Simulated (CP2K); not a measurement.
**CH4GeS (SMILES [CH3][Ge][SH]) at PM3**

Aim: the vertical electron affinity of CH4GeS at PM3, from 2 runs. 

Program for the calculation: CP2K 2026.2.

3 further runs of the same task are left out: 2 that didn't finish, 1 set aside as unsound or not needed.

### 1 The structure to begin with

The species is CH4GeS (7 atoms), meant as a singlet with charge 0. As SMILES, `[CH3][Ge][SH]`. The shape comes from GFN2-xTB, which is rough for such elements, and wasn't checked as a minimum. This is one conformer, not always the lowest.

Bond lengths: C1–Ge2 2.030 Å, Ge2–S3 2.242 Å, C1–H4 1.090 Å, C1–H5 1.090 Å, C1–H6 1.089 Å, S3–H7 1.328 Å. Angles: C1–Ge2–S3 94.2°, Ge2–C1–H4 110.6°, Ge2–C1–H5 110.5°, Ge2–C1–H6 111.8°, Ge2–S3–H7 96.1°, H4–C1–H5 107.5°, H4–C1–H6 108.2°, H5–C1–H6 108.0°.

### 2 The energy at PM3

File molecule.pdb:

```
HETATM    1 C    MOL A   1      -0.876   0.681  -0.269  1.00  0.00           C
HETATM    2 Ge   MOL A   1       0.250  -0.073   1.242  1.00  0.00          GE
HETATM    3 S    MOL A   1       1.557  -1.286  -0.117  1.00  0.00           S
HETATM    4 H    MOL A   1      -1.348  -0.123  -0.834  1.00  0.00           H
HETATM    5 H    MOL A   1      -0.254   1.247  -0.962  1.00  0.00           H
HETATM    6 H    MOL A   1      -1.658   1.343   0.100  1.00  0.00           H
HETATM    7 H    MOL A   1       2.328  -1.788   0.841  1.00  0.00           H
END
```

File job.inp:

```
&GLOBAL
    PROJECT job
    RUN_TYPE ENERGY
    PRINT_LEVEL MEDIUM
&END GLOBAL

&FORCE_EVAL
    METHOD Quickstep
    &DFT
        &QS
            METHOD PM3
            EPS_DEFAULT 1.0E-10
            &SE
                &COULOMB
                    CUTOFF [angstrom] 50
                    RC_RANGE [angstrom] 0
                &END COULOMB
                &EXCHANGE
                    CUTOFF [angstrom] 50
                    RC_RANGE [angstrom] 0
                &END EXCHANGE
            &END SE
        &END QS
        &POISSON
            PERIODIC NONE
            POISSON_SOLVER ANALYTIC
        &END POISSON
        &SCF
            SCF_GUESS ATOMIC
            EPS_SCF 1.0E-07
            MAX_SCF 30
            &OT
                MINIMIZER CG
                PRECONDITIONER FULL_ALL
            &END OT
            &OUTER_SCF
                EPS_SCF 1.0E-07
                MAX_SCF 8
            &END OUTER_SCF
        &END SCF
        ! extra output
        &PRINT
            &MOMENTS
                PERIODIC F
                REFERENCE COM
                MAX_MOMENT 1
            &END MOMENTS
            &MO_CUBES
                NLUMO 3
                NHOMO -1
                WRITE_CUBE F
            &END MO_CUBES
            &HIRSHFELD OFF
            &END HIRSHFELD
        &END PRINT
    &END DFT
    ! atoms, cell and kinds
    &SUBSYS
        ! vacuum box
        &CELL
            ABC 12 11.1 10.2
            PERIODIC NONE
        &END CELL
        &TOPOLOGY
            COORD_FILE_NAME molecule.pdb
            COORD_FILE_FORMAT PDB
            CONN_FILE_FORMAT OFF
            &CENTER_COORDINATES
            &END CENTER_COORDINATES
        &END TOPOLOGY
    &END SUBSYS
&END FORCE_EVAL
```

Started as:

```console
$ OMP_NUM_THREADS=1 cp2k.psmp job.inp > job.out
```

The program printed:

```text
CP2K| version string:                                       CP2K version 2026.2
[...]
 GLOBAL| Method name                                                        CP2K
[...]
 GLOBAL| Run type                                                         ENERGY
[...]
                             - Atoms:                                          7
[...]
                             - Spherical basis functions:                     16
[...]
 Number of electrons:                                                         18
[...]
     1 OT CG       0.15E+00    0.0     0.37152177       -13.8890996177 -1.39E+01
[...]
     8 OT CG       0.41E+00    0.0     0.00000007       -16.6558732822 -3.43E-12
  *** SCF run converged in     8 steps ***
  Core-core repulsion energy [eV]:                            652.65129535886899
  Core Hamiltonian energy [eV]:                              -684.70701971903941
  Two-electron integral energy [eV]:                         -842.34727397514609
  Electronic energy [eV]:                                   -1105.88065670661263
  Total energy [eV]:                                         -453.22936134774358
  Atomic reference energy [eV]:                               454.20092112191952
  Heat of formation [kcal/mol]:                                22.40470241905425
[...]
 SE_DIPOLE| Moment [Debye]          0.93651180      -1.02184858      -2.21577033
 SE_DIPOLE| Derivative [a.u.]       0.00000000       0.00000000       0.00000000
 *** WARNING in qs_scf_post_se.F:140 :: Printing of MO cube files not ***
 *** implemented for Semi-Empirical method.                           ***
 ENERGY| Total FORCE_EVAL ( QS ) energy [hartree]            -16.655873282186739
[...]
```

It took 1.1 s on 1 thread of Intel Xeon 6975P-C (Granite Rapids), shared host; peak memory 0.19 GiB.

### 3 The doublet anion, same level

molecule.pdb is that of step 2.

File job.inp:

```
&GLOBAL
  PROJECT job
  RUN_TYPE ENERGY
  PRINT_LEVEL MEDIUM
&END GLOBAL

&FORCE_EVAL
  METHOD QS
  &DFT
    CHARGE -1
    MULTIPLICITY 2
    LSD T
    &QS
      METHOD PM3
      EPS_DEFAULT 1.0E-10
      &SE
        &COULOMB
          CUTOFF [angstrom] 50
          RC_RANGE [angstrom] 0
        &END COULOMB
        &EXCHANGE
          CUTOFF [angstrom] 50
          RC_RANGE [angstrom] 0
        &END EXCHANGE
      &END SE
    &END QS
    &POISSON
      PERIODIC NONE
      POISSON_SOLVER ANALYTIC
    &END POISSON
    &SCF
      SCF_GUESS ATOMIC
      EPS_SCF 1.0E-07
      MAX_SCF 40
      &OT ON
        MINIMIZER CG
        PRECONDITIONER FULL_SINGLE_INVERSE
      &END OT
      &OUTER_SCF
        EPS_SCF 1.0E-07
        MAX_SCF 10
      &END OUTER_SCF
    &END SCF
    &PRINT
      &MOMENTS
        PERIODIC F
        REFERENCE COM
        MAX_MOMENT 1
      &END MOMENTS
      &MO_CUBES
        NLUMO 3
        NHOMO -1
        WRITE_CUBE F
      &END MO_CUBES
      &HIRSHFELD OFF
      &END HIRSHFELD
    &END PRINT
  &END DFT
  &SUBSYS
    &CELL
      ABC [angstrom] 12 11.1 10.2
      PERIODIC NONE
    &END CELL
    &TOPOLOGY
      COORD_FILE_NAME molecule.pdb
      COORD_FILE_FORMAT PDB
      CONN_FILE_FORMAT OFF
      &CENTER_COORDINATES
      &END CENTER_COORDINATES
    &END TOPOLOGY
  &END SUBSYS
&END FORCE_EVAL
```

Started as:

```console
$ OMP_NUM_THREADS=1 cp2k.psmp -i job.inp > job.out 2>&1
```

The program printed:

```text
CP2K| version string:                                       CP2K version 2026.2
[...]
 GLOBAL| Method name                                                        CP2K
[...]
 GLOBAL| Run type                                                         ENERGY
[...]
                             - Atoms:                                          7
[...]
                             - Spherical basis functions:                     16
[...]
 Number of electrons:                                                         10
[...]
     1 OT CG       0.80E-01    0.0     0.13962220       -14.0693031291 -1.41E+01
[...]
    30 OT CG       0.71E+00    0.0     0.00000008       -16.7696616787 -2.07E-12
  *** SCF run converged in    30 steps ***
  Core-core repulsion energy [eV]:                            652.65129535886899
  Core Hamiltonian energy [eV]:                              -706.33493624612720
  Two-electron integral energy [eV]:                         -805.28412039269574
  Electronic energy [eV]:                                   -1108.97699644247496
  Total energy [eV]:                                         -456.32570108360608
  Atomic reference energy [eV]:                               454.20092112191952
  Heat of formation [kcal/mol]:                               -48.99859382088210
[...]
 SE_DIPOLE| Moment [Debye]          0.59916098      -0.68494224      -1.66545669
 SE_DIPOLE| Derivative [a.u.]       0.00000000       0.00000000       0.00000000
 *** WARNING in qs_scf_post_se.F:140 :: Printing of MO cube files not ***
 *** implemented for Semi-Empirical method.                           ***
 ENERGY| Total FORCE_EVAL ( QS ) energy [hartree]            -16.769661678696991
[...]
```

Run time: 1.9 s. Hardware: 1 thread of Intel Xeon 6975P-C (Granite Rapids), shared host; peak memory 0.18 GiB.

### 4 What came out

Level: PM3.

```
                                         quantity           value
                     singlet CH4GeS: total energy    -16.65587 Eh
                    singlet CH4GeS: dipole moment          2.61 D
                singlet CH4GeS: heat of formation   22.4 kcal/mol
                      doublet anion: total energy    -16.76966 Eh
                 doublet anion: heat of formation  -49.0 kcal/mol
vertical electron affinity (to the doublet anion)        3.096 eV
```

In words: At fixed nuclei the extra electron is bound by 3.10 eV (71 kcal/mol). A minimal valence basis can't be trusted even for the sign of an electron affinity.
